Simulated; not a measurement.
# CaMg3C6N6: what a guessed cell relaxes into, part 2 of 3

Aim: relax a trial structure of CaMg3C6N6 and see where it ends.

DFT PBE, scalar-relativistic, plane waves, PAW.

### 4 Rough relaxation on the coarse mesh

The input, input.yaml:

```yaml
crystal:
  lattice:
    - [0.0, 5.351, 5.351]
    - [5.351, 0.0, 5.351]
    - [5.351, 5.351, 0.0]
  atoms:
    - { symbol: Ca, position: [0.0, 0.0, 0.0] }
    - { symbol: Mg, position: [0.5, 0.5, 0.5] }
    - { symbol: Mg, position: [0.25, 0.25, 0.25] }
    - { symbol: Mg, position: [0.75, 0.75, 0.75] }
    - { symbol: C, position: [0.80321435, 0.19678565, 0.19678565], spin: 1.0 }
    - { symbol: C, position: [0.19678565, 0.80321435, 0.19678565], spin: 1.0 }
    - { symbol: C, position: [0.19678565, 0.19678565, 0.80321435], spin: 1.0 }
    - { symbol: C, position: [0.19678565, 0.80321435, 0.80321435], spin: 1.0 }
    - { symbol: C, position: [0.80321435, 0.19678565, 0.80321435], spin: 1.0 }
    - { symbol: C, position: [0.80321435, 0.80321435, 0.19678565], spin: 1.0 }
    - { symbol: "N", position: [0.69388899, 0.30611101, 0.30611101], spin: 1.0 }
    - { symbol: "N", position: [0.30611101, 0.69388899, 0.30611101], spin: 1.0 }
    - { symbol: "N", position: [0.30611101, 0.30611101, 0.69388899], spin: 1.0 }
    - { symbol: "N", position: [0.30611101, 0.69388899, 0.69388899], spin: 1.0 }
    - { symbol: "N", position: [0.69388899, 0.30611101, 0.69388899], spin: 1.0 }
    - { symbol: "N", position: [0.69388899, 0.69388899, 0.30611101], spin: 1.0 }
basis:
  ecutwfc: 420
kpoints:
  mp_grid: { grid: [4, 4, 4] }
hamiltonian:
  xc: pbe
scf:
  occupations: { method: gaussian, width: 0.1 }
  lower_state_search: "off"
output:
  forces: true
  stress: true
  eigenvalues: true
  populations: true
magnetization:
  spin_polarized: true
relax:
  adjacent_minimum: "off"
  f_tol: 0.04
  max_steps: 70
  cell: { stress_tol: 0.4 }
```

Run with:

```console
> dft run input.yaml --threads 1 --pin off --max-ram 2560MiB --backend cpu --events-out ev --progress --plain --runs-dir out
```

Log:

```text
Warning: RAYON_NUM_THREADS=1 ignored (pool sized by the plan → 1); use --threads N
Engine: dft, x86_64-unknown-linux-gnu
Pseudopotentials: kind: paw
Pseudopotential: Ca, paw, valence charge 10, recommended cutoff 420 eV (normal), Ca.paw
Pseudopotential: Mg, paw, valence charge 10, recommended cutoff 420 eV (normal), Mg.paw
Pseudopotential: C, paw, valence charge 4, recommended cutoff 420 eV (normal), C.paw
Pseudopotential: N, paw, valence charge 5, recommended cutoff 420 eV (normal), N.paw
Functional definition: PBE
  parameter kappa = 0.804
  parameter beta = 0.06672455060314922
  exchange = pbe_x(kappa = kappa, mu = beta*pi^2/3)
  correlation = pbe_c(beta = beta)
Crystal: 16 atoms, lattice volume = 306.433 Å³
Basis set: ecut = 420 eV, 5961 PW (Γ), exchange–correlation on 108×108×108 points (8 copies of the dense FFT grid, shifted against one another)
Bands: 69, of which v1, the nominal top of the filled ones, is band 47 counted from 1 (46 counted from 0)
Symmetry: 48 space group operations
Space group: Fm-3m (ITA 225), of the structure as read, at distance tolerance 6.7e-5 Å
Magnetic group: BNS 225.116 (UNI 1618), of the structure as read, at distance tolerance 6.7e-5 Å
k-points: 8 of 64
Non-local potential: Ca, projectors of the file, l = 0: 3, l = 1: 2, l = 2: 2
Non-local potential: Mg, projectors of the file, l = 0: 3, l = 1: 2, l = 2: 1
Non-local potential: C, projectors of the file, l = 0: 2, l = 1: 2, l = 2: 1
Non-local potential: N, projectors of the file, l = 0: 2, l = 1: 2, l = 2: 1
PAW form: soft (Blöchl's): semilocal exchange-correlation on the pseudo side does not see the compensation charge
PAW one-centre angular grid: Ca, 110 points (default); XC on 64 Gauss nodes
PAW one-centre angular grid: Mg, 110 points (default); XC on 64 Gauss nodes
PAW one-centre angular grid: C, 110 points (default); XC on 64 Gauss nodes
PAW one-centre angular grid: N, 110 points (default); XC on 64 Gauss nodes
Initial density: superposition of atomic densities (chi_scale 0.1, normalization cell, long waves kept (reshape's long-wave potential 0.16 eV rms))
Starting moments: Σ|m| = 12 μB on 12 of 16 sites
Initial wavefunctions: pseudopotential atomic-orbital guess
Functional: x = pbe(κ = 0.804, μ = 0.2195149727645171), c = pbe(β = 0.06672455060314922)
SCF iter   1: F=—  HF=-11405.742974 eV  |F-HF|=—  |Δ(HF+E_count)|=         —  Δρ=8.08e-2 (↑6.36e-2 ↓8.08e-2)  dr2=1.03e2  dr2_m=5.21e0  M=2.000 μB ∫|m|=2.301 μB  β_m=0.30  ethr=3.10e-3  ⟨swp⟩=14.2  Hψ=7021  notcnv=0  defer=1
preconditioner: auto → Kerker (q_TF=auto, 2.241 Å⁻¹)  [metal: Δε(μ)=0.066 eV  Ē_g=9.094 eV  σ=0.100 eV  W_gap=0.35  n_scr=58 (ndim 8)  ℏωp=15.0 eV  f_vac=0.023  D(μ)=7.18/eV (n_scr^D=58)]
spin=Collinear: Kerker preconditioning applied to the charge; magnetization (m = ρ↑ − ρ↓) channel mixes plain (no charge-response kernel on spin).
SCF iter   2: F=—  HF=-11395.600991 eV  |F-HF|=—  |Δ(HF+E_count)|=    1.01e1  Δρ=5.77e-2 (↑3.54e-2 ↓5.77e-2)  dr2=4.30e1  dr2_m=2.52e0  M=1.822 μB ∫|m|=1.955 μB  β_m=0.30  ethr=3.10e-3  ⟨swp⟩=2.5  Hψ=2033  notcnv=0  defer=225
SCF iter   3: F=—  HF=-11388.622049 eV  |F-HF|=—  |Δ(HF+E_count)|=    6.98e0  Δρ=3.14e-2 (↑2.35e-2 ↓3.14e-2)  dr2=3.47e0  dr2_m=1.74e0  M=0.588 μB ∫|m|=0.996 μB  β_m=0.30  ethr=3.10e-3  ⟨swp⟩=3.7  Hψ=2443  notcnv=0  defer=210
SCF iter   4: F=—  HF=-11388.277808 eV  |F-HF|=—  |Δ(HF+E_count)|=   3.44e-1  Δρ=1.96e-2 (↑1.88e-2 ↓1.96e-2)  dr2=1.16e0  dr2_m=8.90e-1  M=0.948 μB ∫|m|=1.199 μB  β_m=0.30  ethr=3.10e-3  ⟨swp⟩=2.9  Hψ=1602  notcnv=0  defer=226
SCF iter   5: F=—  HF=-11388.321023 eV  |F-HF|=—  |Δ(HF+E_count)|=   4.32e-2  Δρ=1.56e-2 (↑1.56e-2 ↓1.19e-2)  dr2=3.97e-1  dr2_m=4.50e-1  M=1.335 μB ∫|m|=1.507 μB  β_m=0.30  ethr=1.23e-3  ⟨swp⟩=3.1  Hψ=1732  notcnv=0  defer=230
SCF iter   6: F=—  HF=-11388.520235 eV  |F-HF|=—  |Δ(HF+E_count)|=   1.99e-1  Δρ=9.89e-3 (↑8.96e-3 ↓9.89e-3)  dr2=1.13e-1  dr2_m=2.41e-1  M=1.609 μB ∫|m|=1.724 μB  β_m=0.30  ethr=4.23e-4  ⟨swp⟩=2.6  Hψ=1548  notcnv=0  defer=230
SCF iter   7: F=—  HF=-11388.671929 eV  |F-HF|=—  |Δ(HF+E_count)|=   1.52e-1  Δρ=7.63e-3 (↑6.35e-3 ↓7.63e-3)  dr2=3.66e-2  dr2_m=1.33e-1  M=1.843 μB ∫|m|=1.920 μB  β_m=0.30  ethr=1.20e-4  ⟨swp⟩=2.1  Hψ=1229  notcnv=0  defer=230
Mixer restart at iter 7: flushing history
spin-set hold released at iteration 7 (site moments contracting): the magnetisation degrees of freedom join the quasi-Newton model from the next iteration; the mixer history was flushed
SCF iter   8: F=—  HF=-11388.780685 eV  |F-HF|=—  |Δ(HF+E_count)|=   1.09e-1  Δρ=5.64e-3 (↑4.77e-3 ↓5.64e-3)  dr2=2.75e-2  dr2_m=7.32e-2  M=1.957 μB ∫|m|=2.013 μB  β_m=0.65  ethr=3.89e-5  ⟨swp⟩=2.2  Hψ=1328  notcnv=0  defer=227
preconditioner: auto → Resta (q_TF=auto, 2.241 Å⁻¹)  ε∞=3.1  [insulator: Δε(μ)=0.220 eV  Ē_g=12.176 eV  σ=0.100 eV  W_gap=0.88  n_scr=58 (ndim 8)  ℏωp=17.5 eV  f_vac=0.060  D(μ)=0.93/eV (n_scr^D=0)  ε∞_Penn≈3.1]
spin=Collinear: Resta preconditioning applied to the charge; magnetization (m = ρ↑ − ρ↓) channel mixes plain (no charge-response kernel on spin).
SCF iter   9: F=—  HF=-11388.951416 eV  |F-HF|=—  |Δ(HF+E_count)|=   1.71e-1  Δρ=7.78e-4 (↑7.48e-4 ↓7.78e-4)  dr2=8.27e-3  dr2_m=6.48e-4  M=2.000 μB ∫|m|=2.019 μB  β_m=0.64  ethr=2.93e-5  ⟨swp⟩=3.4  Hψ=1836  notcnv=0  defer=227
SCF iter  10: F=—  HF=-11388.955709 eV  |F-HF|=—  |Δ(HF+E_count)|=   4.29e-3  Δρ=5.61e-4 (↑5.61e-4 ↓3.45e-4)  dr2=3.51e-3  dr2_m=2.03e-4  M=2.000 μB ∫|m|=2.016 μB  β_m=0.77  ethr=8.80e-6  ⟨swp⟩=2.3  Hψ=1601  notcnv=0  defer=223
SCF iter  11: F=—  HF=-11388.958635 eV  |F-HF|=—  |Δ(HF+E_count)|=   2.93e-3  Δρ=3.01e-4 (↑2.36e-4 ↓3.01e-4)  dr2=9.19e-4  dr2_m=8.62e-5  M=2.000 μB ∫|m|=2.013 μB  β_m=0.72  ethr=3.73e-6  ⟨swp⟩=2.0  Hψ=1506  notcnv=0  defer=223
SCF iter  12: F=—  HF=-11388.958999 eV  |F-HF|=—  |Δ(HF+E_count)|=   3.64e-4  Δρ=1.86e-4 (↑1.75e-4 ↓1.86e-4)  dr2=1.55e-4  dr2_m=7.05e-5  M=2.000 μB ∫|m|=2.012 μB  β_m=0.86  ethr=9.78e-7  ⟨swp⟩=2.0  Hψ=1113  notcnv=0  defer=223
SCF iter  13: F=—  HF=-11388.959313 eV  |F-HF|=—  |Δ(HF+E_count)|=   3.13e-4  Δρ=7.72e-5 (↑7.72e-5 ↓7.48e-5)  dr2=1.08e-5  dr2_m=1.41e-5  M=2.000 μB ∫|m|=2.012 μB  β_m=0.93  ethr=1.64e-7  ⟨swp⟩=2.1  Hψ=1295  notcnv=0  defer=223
SCF iter  14: F=—  HF=-11388.959312 eV  |F-HF|=—  |Δ(HF+E_count)|=   9.71e-7  Δρ=1.22e-5 (↑1.22e-5 ↓8.31e-6)  dr2=5.36e-7  dr2_m=2.33e-7  M=2.000 μB ∫|m|=2.012 μB  β_m=0.97  ethr=1.15e-8  ⟨swp⟩=2.5  Hψ=1770  notcnv=0  defer=223
iter 15 did not close the SCF: its close was put off for a magnetic moment that had not settled (scf_convergence_deferred on its scf_iter line)
SCF iter  15: F=-11388.959313 eV  HF=-11388.959313 eV  |F-HF|=4.57e-8  |Δ(HF+E_count)|=   1.41e-6  Δρ=1.71e-6 (↑1.22e-6 ↓1.71e-6)  dr2=3.38e-8  dr2_m=5.26e-10  M=2.000 μB ∫|m|=2.012 μB  β_m=0.98  ethr=1.06e-10  ⟨swp⟩=14.2  Hψ=7957  notcnv=0
iter 16 did not close the SCF: its close was put off until two iterations running show no level that it waits for move by more than its bar (scf_convergence_deferred on its scf_iter line)
SCF iter  16: F=-11388.959313 eV  HF=-11388.959313 eV  |F-HF|=3.87e-9  |Δ(HF+E_count)|=   5.69e-8  Δρ=3.30e-7 (↑3.10e-7 ↓3.30e-7)  dr2=1.87e-9  dr2_m=5.34e-11  M=2.000 μB ∫|m|=2.012 μB  β_m=0.99  ethr=3.60e-11  ⟨swp⟩=3.0  Hψ=3468  notcnv=0
SCF iter  17: F=-11388.959313 eV  HF=-11388.959313 eV  |F-HF|=6.73e-11  |Δ(HF+E_count)|=   5.15e-9  Δρ=1.14e-7 (↑1.11e-7 ↓1.14e-7)  dr2=1.04e-10  dr2_m=3.38e-12  M=2.000 μB ∫|m|=2.012 μB  ethr=1.98e-12  ⟨swp⟩=1.0  Hψ=2602  notcnv=0
SCF 1 converged in 17 iterations: F = -11388.959313 eV  dr2 = 1.04e-10
relax step   1: F+E_penalty+E_count = -11388.95931314 eV  Δ(F+E_penalty+E_count) = +0.000e0 eV  max|allowed force component| = 4.117e0 eV/Å  Δτ_max = 0.0000 Å  P = +11.767 GPa  Ω = 306.433 Å³  (17 SCF iters, dr2 threshold 1.00e-7 eV, accepted)
[... from here on, the SCF cycles and remarks between the steps are left out ...]
relax step   2: F+E_penalty+E_count = -11392.88448148 eV  Δ(F+E_penalty+E_count) = -3.925e0 eV  max|allowed force component| = 2.841e-1 eV/Å  Δτ_max = 0.1564 Å  P = +3.638 GPa  Ω = 353.452 Å³  energy of the carried Pulay correction = -7.705e-2 eV  (9 SCF iters, dr2 threshold 1.60e-6 eV, accepted)
relax step   3: F+E_penalty+E_count = -11393.18946780 eV  Δ(F+E_penalty+E_count) = -3.050e-1 eV  max|allowed force component| = 1.865e-1 eV/Å  Δτ_max = 0.0300 Å  P = +1.179 GPa  Ω = 372.900 Å³  energy of the carried Pulay correction = -1.058e-1 eV  (9 SCF iters, dr2 threshold 1.60e-6 eV, accepted)
relax step   4: F+E_penalty+E_count = -11393.22576876 eV  Δ(F+E_penalty+E_count) = -3.630e-2 eV  max|allowed force component| = 2.537e-2 eV/Å  Δτ_max = 0.0131 Å  P = +0.139 GPa  Ω = 384.129 Å³  energy of the carried Pulay correction = -1.217e-1 eV  (9 SCF iters, dr2 threshold 1.60e-6 eV, accepted)
relax step   5: F+E_penalty+E_count = -11393.58664828 eV  Δ(F+E_penalty+E_count) = -3.609e-1 eV  max|allowed force component| = 1.092e-2 eV/Å  Δτ_max = 0.0000 Å  P = +1.253 GPa  Ω = 384.129 Å³  stress off target by 1.25e0 GPa  SCF on the basis re-selected at this cell (its energy is not comparable with the rows above)  (7 SCF iters)
relax step   6: F+E_penalty+E_count = -11393.62818078 eV  Δ(F+E_penalty+E_count) = -4.153e-2 eV  max|allowed force component| = 1.518e-2 eV/Å  Δτ_max = 0.0090 Å  P = +0.335 GPa  Ω = 396.468 Å³  energy of the carried Pulay correction = -1.927e-2 eV  (9 SCF iters, dr2 threshold 1.60e-6 eV, accepted)
relax step   7: F+E_penalty+E_count = -11393.64789041 eV  Δ(F+E_penalty+E_count) = -1.971e-2 eV  max|allowed force component| = 1.695e-2 eV/Å  Δτ_max = 0.0000 Å  P = +0.342 GPa  Ω = 396.468 Å³  stress off target by 3.42e-1 GPa  SCF on the basis re-selected at this cell (its energy is not comparable with the rows above)  (5 SCF iters)
basis re-selected at this cell: Δ(F+E_penalty+E_count) = -1.971e-2 eV, ΔP = +0.007 GPa vs the last step (what re-selecting the basis moved, of the pressure what is left beyond the Pulay correction that the steps carried, after the strain that the cell walked since its last selection, with what the two solves' SCF thresholds leave and, on support functions, any second-order correction that the steps lacked; it is no measure of the basis error at this ecutwfc). This SCF's stress stands 3.42e-1 GPa from its target on what of the cell is left free (relax.cell.stress_tol is 4.00e-1 GPa) and its largest allowed force component is 1.69e-2 eV/Å (relax.f_tol is 4.00e-2 eV/Å): within both
SCF converged after 5 iterations
Magnetization: 2.0000 μB (48.0000 up, 46.0000 down)
Absolute magnetization: 2.0151 μB (∫|ρ↑−ρ↓|, with the PAW one-centre terms)
Spin contamination: 0.0019 ħ² per cell (⟨S²⟩ above its minimum at these occupations)
Per-site moments (μB) at R_I (Å): [(0.0005863472444178192, 1.0403207149948572), (0.00036030477645506196, 0.8823216744061612), (0.7644609739663683, 1.7084528045832819), (0.7644609739663683, 1.7084528045832812), (0.0025135475145388582, 0.48255095002466997), (0.0025135475145389055, 0.48255095002466997), (0.0025135475145388318, 0.4825509500246702), (0.0025135475145388673, 0.48255095002466897), (0.0025135475145388487, 0.48255095002466897), (0.0025135475145388517, 0.48255095002466897), (0.006368693784259333, 0.48255095002466997), (0.006368693784259381, 0.48255095002466997), (0.006368693784259349, 0.4825509500246702), (0.006368693784259337, 0.48255095002466897), (0.0063686937842593145, 0.48255095002466897), (0.006368693784259327, 0.48255095002466897)]
Free energy (F): -11393.647890 eV
Harris-Foulkes:  -11393.647890 eV  (|F-HF|=1.73e-8)
Internal energy: -11393.647890 eV  (E = F + TS)
E sigma→0 (E₀):  -11393.647890 eV
Fermi energy:    -0.173667 eV
--- Per-component energies (eV) ---
  E_band       = -1770.167433
  E_kinetic    = 1781.023297
  E_local      = -10742.926536  (includes V_loc(G=0)·N_el)
  E_nonlocal   = 808.999561
  E_hartree    = 3880.217957
  E_xc         = -850.702223
  E_vxc        = -1066.763367  (∫ρ·V_xc dr)
  E_paw        = -3098.196863  (= ΣΔE_a)
  E_vpaw       = -310.936772  (= ΣTr[D̂ρ^β])
  E_aug_tail   = 0.000612  (compensation charges beyond the density's cutoff)
  E_ewald      = -3172.063694
  E_smearing   = -0.000000  (= −TS)
  E_closure    = 0.000000  (closes the sum)
  Σ components = -11393.647890   (vs F -11393.647890, Δ=0.00e0)
--- Forces (eV/Å), atoms counted from 1 ---
  atom   1  Ca    -0.00000000     0.00000000     0.00000000
  atom   2  Mg     0.00000000    -0.00000000     0.00000000
  atom   3  Mg     0.00000000    -0.00000000     0.00000000
  atom   4  Mg     0.00000000     0.00000000    -0.00000000
  atom   5  C      0.01292893     0.00000000    -0.00000000
  atom   6  C     -0.00000000     0.01292893    -0.00000000
  atom   7  C      0.00000000    -0.00000000     0.01292893
  atom   8  C     -0.01292893    -0.00000000     0.00000000
  atom   9  C      0.00000000    -0.01292893     0.00000000
  atom  10  C     -0.00000000     0.00000000    -0.01292893
  atom  11  N     -0.01694846    -0.00000000     0.00000000
  atom  12  N      0.00000000    -0.01694846     0.00000000
  atom  13  N      0.00000000    -0.00000000    -0.01694846
  atom  14  N      0.01694846     0.00000000    -0.00000000
  atom  15  N     -0.00000000     0.01694846    -0.00000000
  atom  16  N     -0.00000000     0.00000000     0.01694846
  max |Σ_I F_I| component: 1.13e-17 eV/Å
--- Stress (GPa, compression-positive) ---
        0.341809       0.000000      -0.000000
        0.000000       0.341809       0.000000
       -0.000000       0.000000       0.341809
  P = ⅓ Tr σ = 0.3418 GPa (3.418 kbar)
--- Band table (eV; the first three rows and the last of 16) ---
  k-point 0 ↑: bands = ["-77.7600", "-77.7600", "-72.8051", "-44.5255", "-44.5255", "-44.5255", "-44.5255", "-44.5255", "-44.5255", "-39.5624", "-39.5624", "-39.5624", "-38.0606", "-19.1391", "-19.1391", "-19.1391", "-16.5980", "-16.4592", "-16.4592", "-16.4592", "-16.4113", "-16.4113", "-6.6538", "-5.3009", "-5.3009", "-5.3009", "-4.6601", "-4.6601", "-3.4625", "-3.2553", "-3.2553", "-3.2553", "-2.6800", "-2.6800", "-2.6800", "-2.5582", "-2.5582", "-2.5582", "-2.2283", "-2.2283", "-2.2283", "-1.9093", "-1.9093", "-1.9093", "-1.7192", "-1.7192", "-0.9327", "-0.8477", "2.9775", "2.9775", "2.9775", "3.8000", "3.8000", "3.8000", "4.2109", "4.2109", "4.2109", "5.1737", "5.1737", "5.1737", "5.8788", "5.8788", "5.8788", "6.3408", "6.3408", "6.8597", "6.8597", "6.8597", "7.8974"]
[... 3 lines left out ...]
--- Relaxed structure (5 steps of the walk, 5 accepted, 2 SCFs on fresh bases) ---
  F+E_penalty+E_count = -11393.64789041 eV   max|allowed force component| = 1.695e-2 eV/Å   (the final SCF, on the basis selected at the relaxed cell)
  cell:  # Å, volume = 396.4680 Å³
    - [-2.216486834309582e-33, 5.830771731941064, 5.830771731941064]
    - [5.830771731941064, 2.7515008977636194e-33, 5.830771731941064]
    - [5.830771731941064, 5.830771731941064, -4.050820766151994e-33]
  atoms:
    - { symbol: Ca, position: [6.376095517735611e-19, -1.247359301880755e-19, -3.792732090490205e-19] }
    - { symbol: Mg, position: [0.49999999999999994, 0.49999999999999994, 0.49999999999999994] }
    - { symbol: Mg, position: [0.24999999999999997, 0.24999999999999997, 0.24999999999999997] }
    - { symbol: Mg, position: [0.75, 0.75, 0.75] }
    - { symbol: C, position: [0.7837344927864998, 0.21626550721350007, 0.21626550721350007] }
    - { symbol: C, position: [0.21626550721350007, 0.7837344927864998, 0.21626550721350007] }
    - { symbol: C, position: [0.21626550721350005, 0.21626550721350005, 0.7837344927864999] }
    - { symbol: C, position: [0.21626550721350013, 0.7837344927864998, 0.7837344927864998] }
    - { symbol: C, position: [0.7837344927864998, 0.21626550721350013, 0.7837344927864998] }
    - { symbol: C, position: [0.7837344927864998, 0.7837344927864998, 0.21626550721350013] }
    - { symbol: N, position: [0.6834201142883676, 0.31657988571163226, 0.31657988571163226] }
    - { symbol: N, position: [0.31657988571163226, 0.6834201142883676, 0.31657988571163226] }
    - { symbol: N, position: [0.31657988571163226, 0.31657988571163226, 0.6834201142883676] }
    - { symbol: N, position: [0.3165798857116321, 0.6834201142883678, 0.6834201142883678] }
    - { symbol: N, position: [0.6834201142883678, 0.3165798857116321, 0.6834201142883678] }
    - { symbol: N, position: [0.6834201142883678, 0.6834201142883678, 0.3165798857116321] }
--- Löwdin populations: 16 sites ---
  site symbol       q [e]    m [muB]
     0     Ca      8.4841    -0.0011
     1     Mg      8.5026    -0.0006
     2     Mg      9.0305     0.9359
     3     Mg      9.0305     0.9359
     4      C      4.3055     0.0040
     5      C      4.3055     0.0040
     6      C      4.3055     0.0040
     7      C      4.3055     0.0040
     8      C      4.3055     0.0040
     9      C      4.3055     0.0040
    10      N      5.3691     0.0135
    11      N      5.3691     0.0135
    12      N      5.3691     0.0135
    13      N      5.3691     0.0135
    14      N      5.3691     0.0135
    15      N      5.3691     0.0135
  spilling = 0.009625 (of n_electrons = 94.000000)
```

Wall time 4.4 min (1 thread of Intel Xeon Platinum 8259CL at 2.50GHz (Skylake/Cascade Lake), shared host); peak memory 0.98 GiB.

Step by step:

```
step  E - E(step 1) (eV/cell)  largest force component (eV/Å)  pressure (GPa)  volume (Å³)
   1                   0.0000                          4.1167           11.77       306.43
   2                  -3.9252                          0.2841            3.64       353.45
   3                  -4.2302                          0.1865            1.18       372.90
   4                  -4.2665                          0.0254            0.14       384.13
   5                  -4.6273                          0.0109            1.25       384.13
   6                  -4.6689                          0.0152            0.33       396.47
   7                  -4.6886                          0.0169            0.34       396.47
```

Step 1 is the start. Steps 5, 7 each repeat the geometry before them on a plane-wave basis chosen anew, so the energy can jump there without any move.

|  | before | after | change |
| --- | --- | --- | --- |
| a (Å) | 7.567 | 8.246 | +9.0 % |
| b (Å) | 7.567 | 8.246 | +9.0 % |
| c (Å) | 7.567 | 8.246 | +9.0 % |
| volume (Å³/atom) | 19.15 | 24.78 | +29.4 % |
| shortest distance (Å) | 1.170 | 1.170 | 0.0 % |
| space group (0.01 Å) | Fm-3m | Fm-3m | same |

The run keeps the 48 symmetry operations of the start, so it could not have lowered the symmetry.

Site by site:

| atom | moment in the atom's sphere (μB) | Löwdin electrons |
| --- | --- | --- |
| Ca1 | 0.00 | 8.48 |
| Mg2 | 0.00 | 8.50 |
| Mg3 | 0.76 | 9.03 |
| Mg4 | 0.76 | 9.03 |
| C5 | 0.00 | 4.31 |
| C6 | 0.00 | 4.31 |
| C7 | 0.00 | 4.31 |
| C8 | 0.00 | 4.31 |
| C9 | 0.00 | 4.31 |
| C10 | 0.00 | 4.31 |
| N11 | 0.01 | 5.37 |
| N12 | 0.01 | 5.37 |
| N13 | 0.01 | 5.37 |
| N14 | 0.01 | 5.37 |
| N15 | 0.01 | 5.37 |
| N16 | 0.01 | 5.37 |

The Löwdin counts miss 0.90 of the 94 electrons, which the atomic orbitals do not span, so they are no charges.

(Continued in part 3 of 3.)
